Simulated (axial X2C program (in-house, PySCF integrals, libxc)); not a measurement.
# A two-component session on ZrN⁺: properties at the nuclei

Aim: properties at the nuclei of ZrN⁺, with spin–orbit coupling in the Hamiltonian from the start.

Program: an in-house X2C program for linear molecules on PySCF integrals. Level of theory: two-component X2C with atomic mean-field terms, Zr dyall-cv3z, N dyall-av3z. These are calculated values, not measurements.

## Step 1: The job

task.json

```json
{"zs": [40, 7], "q": 1, "bas": ["dyall-cv3z", "dyall-av3z"], "r0": 1.87, "levels": ["PBE0", "HF", "B3LYP", "BP86", "r2SCAN"], "nst": 3}
```

Keys: zs atomic numbers; q charge; bas basis sets; r0 starting distance in Å; levels methods (HF also brings MP2); nst determinants followed.

Command:

```bash
> python soeom.py task.json out
```

Nuclei are Gaussian, cores are contracted, and the Gaunt term is on.

## Step 2: Expectation values, lowest determinant

R = 1.636 Å. State: Ω = 0 (closed shell).

Output of the PBE0 run:

```text
two-component X2C + atomic mean field  PBE0
basis functions 218  fitting functions 1025  grid points 5077
iter        total energy     max residual
   1      -3651.134694544     1.94e-05
   2      -3651.134694519     4.36e-05
   3      -3651.134694554     2.18e-05
   4      -3651.134694560     2.27e-06
   5      -3651.134694560     1.07e-06
converged
one-electron -5208.63132218  Coulomb 1590.02596607  exact exchange -29.86152298  xc functional -91.63584976  nuclear repulsion 90.56822681  atomic mean-field constant -1.60019252
```

The highest occupied spinor is 48% N p, 36% Zr d, 7% N s.

| level | qzz Zr (a.u.) | qzz N (a.u.) |
| --- | --- | --- |
| PBE0 | -2.77 | -0.38 |
| HF | -1.27 | -0.29 |
| B3LYP | -3.03 | -0.35 |
| BP86 | -3.32 | -0.39 |
| r2SCAN | -2.89 | -0.41 |

Eeff is the effective electric field on the electron dipole moment in this Ω state and Ws the scalar–pseudoscalar constant (defined with the proton number Z and per Ω); A∥ is the parallel hyperfine constant, which follows by multiplying with the nuclear g factor gI = μI/(I μN); qzz is the electric field gradient, eQq0 = 234.96 MHz × Q/barn × qzz. The operators were transformed with the bare-nucleus X2C matrices.

## Step 3: Expectation values, a higher determinant

R = 1.636 Å. State: Ω = 1 (excess of +ω over −ω: ω = -1/2, ω = 3/2), 2.01 eV above the lowest in the PBE0 search for states (made at or near this distance, with looser thresholds).

Output of the PBE0 run:

```text
two-component X2C + atomic mean field  PBE0
basis functions 218  fitting functions 1025  grid points 5077
iter        total energy     max residual
   1      -3651.060837851     1.31e-05
   2      -3651.060837861     8.81e-06
   3      -3651.060837864     6.92e-06
   4      -3651.060837867     4.57e-06
   5      -3651.060837869     1.67e-06
   6      -3651.060837869     2.57e-07
converged
one-electron -5208.97567473  Coulomb 1590.46674820  exact exchange -29.87805677  xc functional -91.64188886  nuclear repulsion 90.56822681  atomic mean-field constant -1.60019252
```

The highest occupied spinor is 95% Zr d, 3% N d, 2% N f.

| level | Eeff magnitude (GV/cm) | Ws magnitude Zr (kHz) | A∥/gI Zr (MHz) | qzz Zr (a.u.) | A∥/gI N (MHz) | qzz N (a.u.) |
| --- | --- | --- | --- | --- | --- | --- |
| PBE0 | 0.644 | 0.412 | 533 | 0.08 | -130 | 1.18 |
| HF | 0.0298 | 0.107 | 655 | 0.43 | -143 | 1.10 |
| B3LYP | 0.67 | 0.418 | 481 | -0.06 | -135 | 1.22 |
| BP86 | 0.834 | 0.492 | 483 | -0.09 | -127 | 1.21 |
| r2SCAN | 0.629 | 0.42 | 601 | 0.07 | -138 | 1.21 |

## Step 4: Expectation values, a higher determinant

R = 1.636 Å. State: Ω = 3 (excess of +ω over −ω: ω = 1/2, ω = 5/2), 2.10 eV above the lowest in the PBE0 search for states (made at or near this distance, with looser thresholds).

Output of the PBE0 run:

```text
two-component X2C + atomic mean field  PBE0
basis functions 218  fitting functions 1025  grid points 5077
iter        total energy     max residual
   1      -3651.057454181     1.17e-05
   2      -3651.057454189     7.95e-06
   3      -3651.057454191     6.40e-06
   4      -3651.057454193     4.51e-06
converged
one-electron -5208.90818663  Coulomb 1590.40030001  exact exchange -29.87762023  xc functional -91.63998163  nuclear repulsion 90.56822681  atomic mean-field constant -1.60019252
```

The highest occupied spinor is 95% Zr d, 3% N d, 2% N f.

| level | Eeff magnitude (GV/cm) | Ws magnitude Zr (kHz) | A∥/gI Zr (MHz) | qzz Zr (a.u.) | A∥/gI N (MHz) | qzz N (a.u.) |
| --- | --- | --- | --- | --- | --- | --- |
| PBE0 | 0.661 | 0.138 | 122 | 0.04 | 45.1 | 1.18 |
| HF | 0.0165 | 0.0412 | 45.2 | 0.41 | 44.2 | 1.10 |
| B3LYP | 0.687 | 0.14 | 139 | -0.11 | 47 | 1.22 |
| BP86 | 0.843 | 0.164 | 147 | -0.14 | 45.8 | 1.21 |
| r2SCAN | 0.636 | 0.14 | 116 | 0.02 | 49.2 | 1.21 |

## Step 5: Results

| quantity | value |
| --- | --- |
| lowest determinant | Ω = 0 (closed shell) |
| qzz Zr (a.u.), PBE0 | -2.77 |
| qzz N (a.u.), PBE0 | -0.38 |
| higher determinant | Ω = 1 (excess of +ω over −ω: ω = -1/2, ω = 3/2) |
| Eeff magnitude (GV/cm), PBE0, higher determinant | 0.644 |
| Ws magnitude Zr (kHz), PBE0, higher determinant | 0.412 |
| A∥/gI Zr (MHz), PBE0, higher determinant | 533 |
| qzz Zr (a.u.), PBE0, higher determinant | 0.08 |
| higher determinant | Ω = 3 (excess of +ω over −ω: ω = 1/2, ω = 5/2) |
| Eeff magnitude (GV/cm), PBE0, higher determinant | 0.661 |
| Ws magnitude Zr (kHz), PBE0, higher determinant | 0.138 |
| A∥/gI Zr (MHz), PBE0, higher determinant | 122 |
| qzz Zr (a.u.), PBE0, higher determinant | 0.04 |

What this shows: The expectation values come from single determinants, which for open shells can mix terms of unlike spin or miss the lowest Ω, so a determinant need not be a state. Eeff is the effective electric field on the electron dipole moment in this Ω state and Ws the scalar–pseudoscalar constant (defined with the proton number Z and per Ω); A∥ is the parallel hyperfine constant, which follows by multiplying with the nuclear g factor gI = μI/(I μN); qzz is the electric field gradient, eQq0 = 234.96 MHz × Q/barn × qzz. The operators were transformed with the bare-nucleus X2C matrices.

Run times: 3 timed runs behind this (inputs of 2 atoms) took 4 to 5.9 s of wall time each, on one thread of Arm Neoverse N1. The hosts were shared with other jobs, which can slow a run.
